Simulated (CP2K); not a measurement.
# GFN2-xTB run of Si2H4OF2 (SMILES O[SiH](F)[SiH2]F)

Aim: the vertical ionisation energy of Si2H4OF2 at GFN2-xTB, from 2 runs. 

Program for the calculation: CP2K 2026.2.

## Step 1: The system as given

Si2H4OF2 has 9 atoms, charge 0, and is taken as a singlet. As SMILES, `O[SiH](F)[SiH2]F`. The coordinates come from a PBE0-D4/def2-TZVP relaxation. This is one conformer, not always the lowest.

Bond lengths: O1–Si2 1.634 Å, Si2–F3 1.601 Å, Si2–Si4 2.358 Å, Si4–F5 1.612 Å, O1–H6 0.959 Å, Si2–H7 1.480 Å, Si4–H8 1.485 Å, Si4–H9 1.487 Å. Some angles: O1–Si2–F3 110.8°, O1–Si2–Si4 109.5°, F3–Si2–Si4 107.8°, Si2–Si4–F5 106.0°, O1–Si2–H7 106.2°, F3–Si2–H7 107.1°, Si4–Si2–H7 115.4°, Si2–O1–H6 118.4°, Si2–Si4–H8 114.0°, Si2–Si4–H9 111.6°.

## Step 2: A single-point energy at GFN2-xTB

calc.inp

```
&force_eval
   method QUICKSTEP
   &dft
      charge 0
      multiplicity 1
      &qs
         method XTB
         eps_default 1.0E-10
         &xtb
            gfn_type TBLITE
            &tblite
               method GFN2
            &end tblite
            check_atomic_charges F
         &end xtb
      &end qs
      ! isolated system
      &poisson
         periodic NONE
         poisson_solver ANALYTIC
      &end poisson
      ! self-consistent field
      &scf
         scf_guess ATOMIC
         eps_scf 1.0E-06
         max_scf 150
         added_mos 2
         &diagonalization
            algorithm STANDARD
         &end diagonalization
         &mixing
            method DIRECT_P_MIXING
            alpha 0.4
         &end mixing
      &end scf
      &print
         &moments
            periodic F
            reference COM
            max_moment 1
         &end moments
         &mo ON
            energies T
            occupation_numbers T
            ndigits 6
            &each
               qs_scf 0
            &end each
            add_last NUMERIC
         &end mo
         &hirshfeld OFF
         &end hirshfeld
      &end print
   &end dft
   &subsys
      ! vacuum box
      &cell
         abc [angstrom] 12.4 12.3 12.1
         periodic NONE
      &end cell
      &coord
         UNIT bohr
         O      1.5954958     3.3385791    -0.9165172
         Si     1.8319005     0.2604043    -0.8562349
         F      1.8645928    -0.8687071    -3.6632341
         Si    -1.6894152    -1.4596245     1.2629040
         F     -4.0324866     0.3828585     0.6307906
         H     -0.0268341     4.0721708    -1.2568568
         H      4.3172683    -0.3097261     0.2906399
         H     -2.3678268    -4.0513838     0.4282119
         H     -1.3256429    -1.4518766     4.0483603
      &end coord
      &topology
         &center_coordinates
         &end center_coordinates
      &end topology
   &end subsys
&end force_eval
&global
   project_name calc
   run_type ENERGY
   print_level MEDIUM
&end global
```

Run with:

```sh
$ OMP_NUM_THREADS=1 cp2k.psmp -i calc.inp -o calc.out
```

The program printed, cut to the lines that bear on the results:

```text
CP2K| version string:                                       CP2K version 2026.2
[...]
 GLOBAL| Method name                                                        CP2K
[...]
 GLOBAL| Run type                                                         ENERGY
[...]
                             - Atoms:                                          9
[...]
                             - Spherical basis functions:                     34
[...]
 Number of electrons:                                                         32
[...]
  *** SCF run converged in    17 steps ***
[...]
  Fermi energy:                                                -0.24085587889485
[...]
 TB_DIPOLE| Moment [Debye]          0.00702657      -0.43468165       1.43194657
 TB_DIPOLE| Derivative [a.u.]       0.00000000       0.00000000       0.00000000
[...]
 ENERGY| Total FORCE_EVAL ( QS ) energy [hartree]            -19.201118847956529
[...]
```

Run time: 0.24 s. Hardware: 1 thread of Arm Neoverse V2, shared host.

## Step 3: The doublet cation, same level

run.inp

```
&GLOBAL
   PROJECT run
   RUN_TYPE ENERGY
   PRINT_LEVEL MEDIUM
&END

&FORCE_EVAL
   METHOD QUICKSTEP
   &DFT
      CHARGE 1
      MULTIPLICITY 2
      UNRESTRICTED_KOHN_SHAM T
      &QS
         METHOD XTB
         EPS_DEFAULT 1.0E-10
         &XTB
            GFN_TYPE TBLITE
            &TBLITE
               METHOD GFN2
            &END
            CHECK_ATOMIC_CHARGES F
         &END
      &END
      &POISSON
         PERIODIC NONE
         POISSON_SOLVER ANALYTIC
      &END
      &SCF
         SCF_GUESS ATOMIC
         EPS_SCF 1.0E-06
         MAX_SCF 150
         ADDED_MOS 4
         &DIAGONALIZATION
            ALGORITHM STANDARD
         &END
         &MIXING
            METHOD DIRECT_P_MIXING
            ALPHA 0.4
         &END
         &SMEAR ON
            METHOD FERMI_DIRAC
            ELECTRONIC_TEMPERATURE [K] 300
            FIXED_MAGNETIC_MOMENT 1.0
         &END
      &END
      &PRINT
         &MOMENTS
            PERIODIC F
            REFERENCE COM
            MAX_MOMENT 1
         &END
         &MO ON
            ENERGIES T
            OCCUPATION_NUMBERS T
            NDIGITS 6
            &EACH
               QS_SCF 0
            &END
            ADD_LAST NUMERIC
         &END
         &HIRSHFELD OFF
         &END
      &END
   &END
   &SUBSYS
      &CELL
         ABC 12.4 12.3 12.1
         PERIODIC NONE
      &END
      &COORD
         UNIT bohr
         O      1.5954958     3.3385791    -0.9165172
         Si     1.8319005     0.2604043    -0.8562349
         F      1.8645928    -0.8687071    -3.6632341
         Si    -1.6894152    -1.4596245     1.2629040
         F     -4.0324866     0.3828585     0.6307906
         H     -0.0268341     4.0721708    -1.2568568
         H      4.3172683    -0.3097261     0.2906399
         H     -2.3678268    -4.0513838     0.4282119
         H     -1.3256429    -1.4518766     4.0483603
      &END
      &TOPOLOGY
         &CENTER_COORDINATES
         &END
      &END
   &END
&END
```

Run with:

```sh
$ OMP_NUM_THREADS=1 cp2k.psmp -i run.inp > run.out 2>&1
```

The program printed, cut to the lines that bear on the results:

```text
CP2K| version string:                                       CP2K version 2026.2
[...]
 GLOBAL| Method name                                                        CP2K
[...]
 GLOBAL| Run type                                                         ENERGY
[...]
                             - Atoms:                                          9
[...]
                             - Spherical basis functions:                     34
[...]
 Number of electrons:                                                         16
[...]
  *** SCF run converged in    20 steps ***
[...]
  Fermi energy:                                                -0.54639858076789
[...]
 TB_DIPOLE| Moment [Debye]          0.60752842      -1.75885716       3.45757447
 TB_DIPOLE| Derivative [a.u.]       0.00000000       0.00000000       0.00000000
[...]
 ENERGY| Total FORCE_EVAL ( QS ) energy [hartree]            -18.716002426347504
[...]
```

Run time: 0.26 s. Hardware: 1 thread of Arm Neoverse V2, shared host.

## Step 4: What came out

At GFN2-xTB:

```
                                                   quantity          value
                             singlet Si2H4OF2: total energy   -19.20112 Eh
singlet Si2H4OF2: dipole moment (from atomic charges alone)         1.50 D
                              singlet Si2H4OF2: HOMO energy      -10.29 eV
                              singlet Si2H4OF2: LUMO energy       -5.68 eV
                            singlet Si2H4OF2: HOMO–LUMO gap        4.61 eV
                        singlet Si2H4OF2: dispersion energy  -13.62 kJ/mol
                               doublet cation: total energy   -18.71600 Eh
         doublet cation: HOMO energy (highest over α and β)      -16.38 eV
          doublet cation: LUMO energy (lowest over α and β)      -16.12 eV
                          doublet cation: dispersion energy  -10.90 kJ/mol
         vertical ionisation energy (to the doublet cation)      13.201 eV
```

The vertical ionisation energy comes to 13.20 eV (304 kcal/mol). No empirical shift is applied, and without it xTB methods put this difference several eV too high. The dipole (singlet Si2H4OF2) comes from point charges on the atoms alone, without atomic dipoles, so it is partial.
